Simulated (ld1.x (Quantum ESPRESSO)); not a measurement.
# Pseudopotential generation for Si: PAW, PBE

Task: generate the file, and judge it by its errors in other configurations, its logarithmic derivatives, its ghosts and its cutoff.

Method: ld1.x (Quantum ESPRESSO) 7.5, PBE, scalar-relativistic.

### Step 1. Settings

Typed settings, in words:

```json
{
 "element": "silicon (Si, Z = 14)",
 "type": "PAW",
 "frozen core": "[He]",
 "valence charge": "12",
 "reference configuration": "2s2 2p6 3s2 3p2",
 "partial waves": "2s (bound): rcut 0.80, rcutus 0.95 bohr; 3s (bound): rcut 0.80, rcutus 0.95 bohr; 2p (bound): rcut 0.80, rcutus 0.90 bohr; 3p (bound): rcut 0.80, rcutus 0.90 bohr; 3d channel at -0.05 Ry: rcut 0.80, rcutus 1.05 bohr",
 "local potential": "all-electron potential smoothed inside 0.90 bohr (lloc = -1)",
 "core correction": "Bessel-smoothed model core, default radius (core density twice the valence density)",
 "augmentation charge": "GAUSS, radius 0.80 bohr"
}
```

The nodes and maxima of the atom's own shells, from an earlier all-electron run, set the scale for the radii.

All-electron outer shells of the reference configuration (PBE, scalar-relativistic, ld1.x):

| shell | level (eV) | outermost node (bohr) | outermost maximum (bohr) |
| --- | --- | --- | --- |
| 1s | -1785.94 | – | 0.07 |
| 2s | -139.50 | 0.15 | 0.45 |
| 2p | -95.56 | – | 0.39 |
| 3s | -10.81 | 0.72 | 1.80 |
| 3p | -4.08 | 0.72 | 2.17 |

### Step 2. Generation

Contents of Si.in:

```
 &input
   title='Si', zed=14., rel=1, dft='PBE', iswitch=3,
   config='[Ne] 3s2 3p2 3d-2',
   nld=3, rlderiv=1.15, eminld=-12.0, emaxld=5.0, deld=0.04
 /
 &inputp
   pseudotype=3, lpaw=.true., tm=.true., lloc=-1, rcloc=0.90,
   nlcc=.true., new_core_ps=.true.,
   which_augfun='GAUSS', rmatch_augfun=0.80,
   file_pseudopw='Si.UPF', file_wfcaegen='ae.wfc', file_wfcncgen='nc.wfc', file_beta='beta', file_chi='chi', file_wfcusgen='us.wfc'
 /
5
2S  1  0   2.00   0.00  0.80  0.95  0.0
3S  2  0   2.00   0.00  0.80  0.95  0.0
2P  2  1   6.00   0.00  0.80  0.90  0.0
3P  3  1   2.00   0.00  0.80  0.90  0.0
3D  3  2  -2.00  -0.05  0.80  1.05  0.0
 &test
   configts(1)='2s2 2p6 3s2 3p2'
 /
```

The run is started by

```console
$ ld1.x < Si.in > Si.out
```

The output, Si.out (without the banner and most projector matrices):

```text
     Program LD1 v.7.5

     !!!!!!!!!!!!!!!!!!! WARNING !!!!!!!!!!!!!!!!!!!!!!!
     Message from routine ld1_readin:
     US requires at least two energies per channel 3D
     !!!!!!!!!!!!!!!!!!!!!!!!!!!!!!!!!!!!!!!!!!!!!!!!!!!
     --------------------------- All-electron run ----------------------------

     Si
     scalar relativistic calculation

     atomic number is 14.00
     dft =PBE   lsd =0 sic =0 latt =0  beta=0.20 tr2=1.0E-14
     Exchange-correlation= PBE
                           (   1   4   3   4   0   0   0)
     mesh =1141 r(mesh) = 100.57892 a.u. xmin = -7.00 dx = 0.01250
     1 Ry =  13.60569312 eV, c = 137.03599908

     n l     nl                  e(Ry)          e(Ha)          e(eV)
     1 0     1S 1( 2.00)      -131.2640       -65.6320     -1785.9374
     2 0     2S 1( 2.00)       -10.2531        -5.1266      -139.5006
     2 1     2P 1( 6.00)        -7.0235        -3.5117       -95.5594
     3 0     3S 1( 2.00)        -0.7947        -0.3974       -10.8128
     3 1     3P 1( 2.00)        -0.3000        -0.1500        -4.0812

     final scf error:  5.1E-15 reached in  24 iterations

     Etot =    -579.674871 Ry,    -289.837435 Ha,   -7886.878406 eV

     Ekin =     581.106155 Ry,     290.553077 Ha,    7906.352011 eV
     Encl =   -1383.798685 Ry,    -691.899343 Ha,  -18827.540255 eV
     Eh   =     264.316384 Ry,     132.158192 Ha,    3596.207606 eV
     Exc  =     -41.298724 Ry,     -20.649362 Ha,    -561.897768 eV

     normalization and overlap integrals

     s(1S/1S) =  1.000000  <r> =   0.1113  <r2> =    0.0167  r(max) =   0.0723
     s(2S/2S) =  1.000000  <r> =   0.5680  <r2> =    0.3856  r(max) =   0.4543
     s(2P/2P) =  1.000000  <r> =   0.5376  <r2> =    0.3649  r(max) =   0.3861
     s(3S/3S) =  1.000000  <r> =   2.1632  <r2> =    5.4537  r(max) =   1.7967
     s(3P/3P) =  1.000000  <r> =   2.7953  <r2> =    9.4191  r(max) =   2.1672

     ------------------------ End of All-electron run ------------------------

     --------------------- Generating PAW atomic setup --------------------

      Generating local potential from pseudized AE potential:
      Matching radius rcloc =   0.9000

      Local pseudo, rcloc= 0.892 Estimated cut-off energy=    30.05 Ry

      Computing core charge for nlcc:

       r > 0.16 : true rho core
      Core charge pseudized with two Bessel functions
      Integrated core pseudo-charge :   1.63
      Wfc-us  2S rcutus= 0.962  Estimated cut-off energy=    57.03 Ry
      Wfc-us  3S rcutus= 0.962  Estimated cut-off energy=   118.89 Ry
      Wfc-us  2P rcutus= 0.892  Estimated cut-off energy=   102.91 Ry
      Wfc-us  3P rcutus= 0.892  Estimated cut-off energy=   194.60 Ry
      Wfc-us  3D rcutus= 1.063  Estimated cut-off energy=    92.08 Ry

     Required augmentation: GAUSS   radius:    0.800000
     Message from routine us2paw:
     GAUSS augmentation functions are ususally harder than BESSEL; use BESSEL instead unless you have discontinuity in local potential

     Estimated PAW energy = -220.967063 Ryd

     The PAW screened D coefficients
    -0.26274     1.40785     0.00000     0.00000     0.00000
     1.40785     0.30074     0.00000     0.00000     0.00000
     0.00000     0.00000    -7.00079    -1.34168     0.00000
     0.00000     0.00000    -1.34168    -0.79433     0.00000
     0.00000     0.00000     0.00000     0.00000    -0.08882

     The PAW descreened D coefficients (US)
    -0.31258    -1.07127     0.00000     0.00000     0.00000
    -1.07127    -1.34950     0.00000     0.00000     0.00000
     0.00000     0.00000     0.07864    -1.18058     0.00000
     0.00000     0.00000    -1.18058    -1.14035     0.00000
     0.00000     0.00000     0.00000     0.00000    -0.10819

     ------------------- End of pseudopotential generation -------------------

     [... the all-electron block is printed once more ...]


     Computing logarithmic derivative in   1.15282
     Computing logarithmic derivative in   1.15282
     Computing the partial wave expansion
     R is outside the sphere for l=    0 j= 0.00
     R is outside the sphere for l=    0 j= 0.00
     R is outside the sphere for l=    1 j= 0.00
     R is outside the sphere for l=    1 j= 0.00
     R is outside the sphere for l=    2 j= 0.00

     ---------------------- Testing the pseudopotential ----------------------

     Si
     scalar relativistic calculation

     atomic number is 14.00   valence charge is 12.00
     dft = SLA  PW   PBX  PBC   lsd =0 sic =0 latt =0  beta=0.20 tr2=1.0E-14
     mesh =1141 r(mesh) = 100.57892 xmin = -7.00 dx = 0.01250

     n l     nl             e AE (Ry)        e PS (Ry)    De AE-PS (Ry)
     1 0     2S   1( 2.00)      -10.25310      -10.25297       -0.00013
     2 1     2P   1( 6.00)       -7.02349       -7.02336       -0.00013
     2 0     3S   1( 2.00)       -0.79473       -0.79471       -0.00001
     3 1     3P   1( 2.00)       -0.29996       -0.29995       -0.00002

     eps = 4.4E-15  iter =  8

     Etot =    -579.674871 Ry,    -289.837435 Ha,   -7886.878406 eV
     Etotps =  -220.967022 Ry,    -110.483511 Ha,   -3006.409490 eV

     Ekin =     209.873013 Ry,     104.936507 Ha,    2855.467810 eV
     Encl =    -535.212607 Ry,    -267.606304 Ha,   -7281.938489 eV
     Ehrt =     145.671541 Ry,      72.835770 Ha,    1981.962282 eV
     Ecxc =     -41.298969 Ry,     -20.649484 Ha,    -561.901093 eV
     (Ecc =     -11.104981 Ry,      -5.552490 Ha,    -151.090959 eV)

     ---------------------- End of pseudopotential test ----------------------
```

Run time: 1.2 s. Hardware: 1 thread of Neoverse-V2, shared host. (Generation and the later configuration tests together.)

Partial waves on a coarse radial grid (AE all-electron, PS pseudo):

```
r (bohr)   2p AE   2p PS
   0.053  0.1705  0.0259
   0.105  0.4765  0.0989
   0.158  0.7776  0.2140
   0.210  1.0106  0.3553
   0.262  1.1720  0.5106
   0.315  1.2683  0.6682
   0.368  1.3077  0.8103
   0.420  1.3039  0.9233
   0.473  1.2686  1.0033
   0.525  1.2130  1.0440
   0.578  1.1425  1.0481
   0.630  1.0655  1.0201
   0.683  0.9835  0.9666
   0.735  0.9027  0.8985
   0.788  0.8221  0.8219
   0.840  0.7462  0.7463
   0.893  0.6732  0.6732
   0.945  0.6063  0.6063
   0.998  0.5432  0.5432
   1.050  0.4863  0.4863
   1.102  0.4344  0.4344
   1.155  0.3864  0.3864
   1.208  0.3430  0.3430
   1.260  0.3048  0.3048
   1.313  0.2698  0.2698
   1.365  0.2392  0.2392
```

### Step 3. Configuration tests

Contents of Si.test.in:

```
 &input
   title='Si', zed=14., rel=1, dft='PBE', iswitch=2,
   config='[Ne] 3s2 3p2 3d-2'
 /
 &test
   file_pseudo='Si.UPF', nconf=8,
   configts(1)='2s2 2p6 3s2 3p2',
   configts(2)='2s2 2p6 3s2 3p1',
   configts(3)='2s2 2p6 3s2 3p0',
   configts(4)='2s2 2p6 3s1 3p0',
   configts(5)='2s2 2p5 3s2 3p2',
   configts(6)='2s1 2p6 3s2 3p2',
   configts(7)='2s2 2p6 3s0 3p4',
   configts(8)='2s2 2p6 3s2 3p1.5'
 /
```

The run is started by

```console
$ ld1.x < Si.test.in > Si.test.out
```

Si.test.out, the pseudopotential blocks:

```text
     ---------------------- Testing the pseudopotential ----------------------

     Si
     scalar relativistic calculation

     atomic number is 14.00   valence charge is 12.00
     dft =SLA  PW   PBX  PBC   lsd =0 sic =0 latt =0  beta=0.20 tr2=1.0E-14
     mesh =1141 r(mesh) = 100.57892 xmin = -7.00 dx = 0.01250

     n l     nl             e AE (Ry)        e PS (Ry)    De AE-PS (Ry)
     1 0     2S   1( 2.00)      -10.25310      -10.25297       -0.00013
     2 1     2P   1( 6.00)       -7.02349       -7.02336       -0.00013
     2 0     3S   1( 2.00)       -0.79473       -0.79471       -0.00001
     3 1     3P   1( 2.00)       -0.29996       -0.29995       -0.00002

     eps = 4.4E-15  iter =  8

     Etot =    -579.674871 Ry,    -289.837436 Ha,   -7886.878407 eV
     Etotps =  -220.967022 Ry,    -110.483511 Ha,   -3006.409490 eV

     Ekin =     209.873013 Ry,     104.936507 Ha,    2855.467810 eV
     Encl =    -535.212607 Ry,    -267.606304 Ha,   -7281.938489 eV
     Ehrt =     145.671541 Ry,      72.835770 Ha,    1981.962282 eV
     Ecxc =     -41.298969 Ry,     -20.649484 Ha,    -561.901093 eV
     (Ecc =     -11.104981 Ry,      -5.552490 Ha,    -151.090959 eV)

     ---------------------- End of pseudopotential test ----------------------

     ---------------------- Testing the pseudopotential ----------------------

     Si
     [...]
     n l     nl             e AE (Ry)        e PS (Ry)    De AE-PS (Ry)
     1 0     2S   1( 2.00)      -10.95141      -10.95208        0.00067
     2 1     2P   1( 6.00)       -7.72294       -7.72455        0.00161
     2 0     3S   1( 2.00)       -1.39899       -1.39888       -0.00011
     3 1     3P   1( 1.00)       -0.85670       -0.85675        0.00005

     eps = 4.3E-15  iter = 12

     Etot =    -579.105988 Ry,    -289.552994 Ha,   -7879.138356 eV
     Etotps =  -220.398110 Ry,    -110.199055 Ha,   -2998.669043 eV
     dEtot_ae =       0.568883 Ry
     dEtot_ps =       0.568912 Ry,   Delta E=      -0.000029 Ry

     [...]
     ---------------------- End of pseudopotential test ----------------------

     ---------------------- Testing the pseudopotential ----------------------

     Si
     [...]
     n l     nl             e AE (Ry)        e PS (Ry)    De AE-PS (Ry)
     1 0     2S   1( 2.00)      -11.81885      -11.82100        0.00216
     2 1     2P   1( 6.00)       -8.59271       -8.59753        0.00482
     2 0     3S   1( 2.00)       -2.09735       -2.09711       -0.00024
     3 1     3P   1( 0.00)       -1.50702       -1.50732        0.00030

     eps = 8.3E-15  iter = 13

     Etot =    -577.930541 Ry,    -288.965270 Ha,   -7863.145587 eV
     Etotps =  -219.222453 Ry,    -109.611227 Ha,   -2982.673421 eV
     dEtot_ae =       1.744330 Ry
     dEtot_ps =       1.744569 Ry,   Delta E=      -0.000239 Ry

     [...]
     ---------------------- End of pseudopotential test ----------------------

     ---------------------- Testing the pseudopotential ----------------------

     Si
     [...]
     n l     nl             e AE (Ry)        e PS (Ry)    De AE-PS (Ry)
     1 0     2S   1( 2.00)      -12.92701      -12.92794        0.00093
     2 1     2P   1( 6.00)       -9.70312       -9.70592        0.00280
     2 0     3S   1( 1.00)       -2.90231       -2.90207       -0.00024
     3 1     3P   1( 0.00)       -2.26278       -2.26290        0.00013

     eps = 6.4E-15  iter = 14

     Etot =    -575.433693 Ry,    -287.716847 Ha,   -7829.174246 eV
     Etotps =  -216.725790 Ry,    -108.362895 Ha,   -2948.704591 eV
     dEtot_ae =       4.241178 Ry
     dEtot_ps =       4.241232 Ry,   Delta E=      -0.000054 Ry

     [...]
     ---------------------- End of pseudopotential test ----------------------

     ---------------------- Testing the pseudopotential ----------------------

     Si
     [...]
     n l     nl             e AE (Ry)        e PS (Ry)    De AE-PS (Ry)
     1 0     2S   1( 2.00)      -12.35730      -12.41821        0.06091  !
     2 1     2P   1( 5.00)       -9.21021       -9.34485        0.13464  !
     2 0     3S   1( 2.00)       -1.63859       -1.63521       -0.00338
     3 1     3P   1( 2.00)       -1.03303       -1.03778        0.00474

     eps = 5.1E-15  iter = 23

     Etot =    -571.586648 Ry,    -285.793324 Ha,   -7776.832528 eV
     Etotps =  -212.833954 Ry,    -106.416977 Ha,   -2895.753470 eV
     dEtot_ae =       8.088223 Ry
     dEtot_ps =       8.133067 Ry,   Delta E=      -0.044845 Ry

     [...]
     ---------------------- End of pseudopotential test ----------------------

     ---------------------- Testing the pseudopotential ----------------------

     Si
     [...]
     n l     nl             e AE (Ry)        e PS (Ry)    De AE-PS (Ry)
     1 0     2S   1( 1.00)      -12.28714      -12.29283        0.00569  !
     2 1     2P   1( 6.00)       -9.11450       -9.13764        0.02314  !
     2 0     3S   1( 2.00)       -1.63713       -1.63600       -0.00113
     3 1     3P   1( 2.00)       -1.03063       -1.03141        0.00078

     eps = 9.0E-15  iter = 21

     Etot =    -568.426500 Ry,    -284.213250 Ha,   -7733.836523 eV
     Etotps =  -209.714230 Ry,    -104.857115 Ha,   -2853.307460 eV
     dEtot_ae =      11.248371 Ry
     dEtot_ps =      11.252792 Ry,   Delta E=      -0.004421 Ry

     [...]
     ---------------------- End of pseudopotential test ----------------------

     ---------------------- Testing the pseudopotential ----------------------

     Si
     [...]
     n l     nl             e AE (Ry)        e PS (Ry)    De AE-PS (Ry)
     1 0     2S   1( 2.00)      -10.48839      -10.48467       -0.00372
     2 1     2P   1( 6.00)       -7.25709       -7.24947       -0.00762  !
     2 0     3S   1( 0.00)       -0.89898       -0.89969        0.00071
     3 1     3P   1( 4.00)       -0.38210       -0.38203       -0.00007

     eps = 4.4E-15  iter = 12

     Etot =    -578.662175 Ry,    -289.331088 Ha,   -7873.099979 eV
     Etotps =  -219.953596 Ry,    -109.976798 Ha,   -2992.621128 eV
     dEtot_ae =       1.012696 Ry
     dEtot_ps =       1.013426 Ry,   Delta E=      -0.000730 Ry

     [...]
     ---------------------- End of pseudopotential test ----------------------

     ---------------------- Testing the pseudopotential ----------------------

     Si
     [...]
     n l     nl             e AE (Ry)        e PS (Ry)    De AE-PS (Ry)
     1 0     2S   1( 2.00)      -10.57881      -10.57901        0.00019
     2 1     2P   1( 6.00)       -7.34964       -7.35021        0.00058
     2 0     3S   1( 2.00)       -1.08246       -1.08240       -0.00006
     3 1     3P   1( 1.50)       -0.56422       -0.56422        0.00000

     eps = 1.8E-15  iter = 16

     Etot =    -579.460145 Ry,    -289.730073 Ha,   -7883.956911 eV
     Etotps =  -220.752292 Ry,    -110.376146 Ha,   -3003.487948 eV
     dEtot_ae =       0.214726 Ry
     dEtot_ps =       0.214729 Ry,   Delta E=      -0.000003 Ry

     [...]
     ---------------------- End of pseudopotential test ----------------------
```

The tests as a table, with energies relative to 2s2 2p6 3s2 3p2.

| valence configuration | charge | ΔE all-electron (eV) | error AE − PS (meV) |
| --- | --- | --- | --- |
| 2s2 2p6 3s2 3p1 | +1 | 7.740 | -0.4 |
| 2s2 2p6 3s2 3p0 | +2 | 23.733 | -3.3 |
| 2s2 2p6 3s1 3p0 | +3 | 57.704 | -0.7 |
| 2s2 2p5 3s2 3p2 | +1 | 110.046 | -610 |
| 2s1 2p6 3s2 3p2 | +1 | 153.042 | -60 |
| 2s2 2p6 3s0 3p4 | 0 | 13.778 | -9.9 |
| 2s2 2p6 3s2 3p1.5 | +0.5 | 2.921 | 0.0 |

### Step 4. Does it scatter like the atom?

Taken from the files of the generation run. The phase is arctan(r·u′/u) with u = r·R, unwrapped, with energies in Ry. A pole is an energy at which the radial function vanishes at the test radius. The pseudo phase is shifted by a multiple of π to meet the all-electron one at the reference energy. Levels narrower than the energy grid can be missing from the poles. Left out: s, where the overlap operator is not positive , so their phases aren't trusted. The last column is the largest difference on the grid between −1 and +1 Ry.

| channel | radius (bohr) | reference (Ry) | poles AE | poles PS | window around the reference with phases within 0.05 rad (Ry) | largest difference near zero (rad) |
| --- | --- | --- | --- | --- | --- | --- |
| p | 1.15 | -0.30 | -6.23 | -6.23 | the whole range | 0.000 |
| d | 1.15 | -0.05 | none | none | the whole range | 0.000 |

Phases (rad) along the scan:

```
E (Ry)    d AE    d PS    p AE    p PS
-12.00   1.331   1.331   1.256   1.256
-11.52   1.326   1.326   1.241   1.241
-11.04   1.321   1.322   1.223   1.223
-10.56   1.317   1.317   1.201   1.201
-10.08   1.311   1.311   1.172   1.172
 -9.60   1.306   1.306   1.131   1.131
 -9.12   1.300   1.300   1.070   1.070
 -8.64   1.294   1.294   0.964   0.964
 -8.16   1.287   1.287   0.734   0.734
 -7.68   1.279   1.280   0.062   0.062
 -7.20   1.272   1.272  -0.990  -0.990
 -6.72   1.263   1.263  -1.407  -1.407
 -6.24   1.254   1.254  -1.569  -1.569
 -5.76   1.244   1.244  -1.654  -1.654
 -5.28   1.233   1.233  -1.709  -1.709
 -4.80   1.222   1.222  -1.749  -1.749
 -4.32   1.208   1.208  -1.781  -1.781
 -3.84   1.194   1.194  -1.809  -1.809
 -3.36   1.178   1.178  -1.834  -1.834
 -2.88   1.159   1.160  -1.858  -1.858
 -2.40   1.139   1.139  -1.883  -1.883
 -1.92   1.115   1.115  -1.907  -1.907
 -1.44   1.089   1.089  -1.934  -1.934
 -0.96   1.057   1.057  -1.962  -1.962
 -0.48   1.020   1.020  -1.993  -1.993
  0.00   0.976   0.976  -2.028  -2.028
  0.48   0.923   0.923  -2.067  -2.067
  0.96   0.857   0.857  -2.113  -2.113
  1.44   0.775   0.775  -2.168  -2.168
  1.92   0.671   0.672  -2.233  -2.233
  2.40   0.538   0.539  -2.312  -2.312
  2.88   0.369   0.371  -2.410  -2.411
  3.36   0.160   0.164  -2.533  -2.534
  3.84  -0.081  -0.076  -2.685  -2.686
  4.32  -0.332  -0.325  -2.871  -2.873
  4.80  -0.564  -0.556  -3.086  -3.089
```

### Step 5. Plane-wave convergence, by spherical Bessel functions

This step uses the generator's waves and projectors in a separate script. Basis: spherical Bessel functions vanishing at 20 bohr, q² up to the cutoff; potential fixed at the reference.

No cutoffs are read. The overlap operator is not positive in s (lowest eigenvalue -0.846), so the test is not defined there. The ghost test is not conclusive.

### Step 6. What came out

| quantity | value |
| --- | --- |
| cutoffs | not determined |
| bound ghosts | not determined |
| largest test error (AE − PS) | -610 meV, for 2s2 2p5 3s2 3p2 |
| largest phase difference near zero energy, channels read | 0.000 rad |
| lowest eigenvalue of the overlap (Bessel basis) | -0.846 (s) |

In words: The overlap operator is not positive definite in s, so a plane-wave run would break down once the basis is large enough. By total energies transferability is poor: the largest error is 610 meV on 110.0 eV, for 2s2 2p5 3s2 3p2. That test lies far up in energy; among those under 40 eV, nearer to bonding, the largest error is 9.9 meV. No cutoffs are read. Ghosts could not be judged. Near zero energy the phases of the channels with partial waves that could be evaluated agree within 0.001 rad. These are tests on the free atom; a crystal test is still owed.
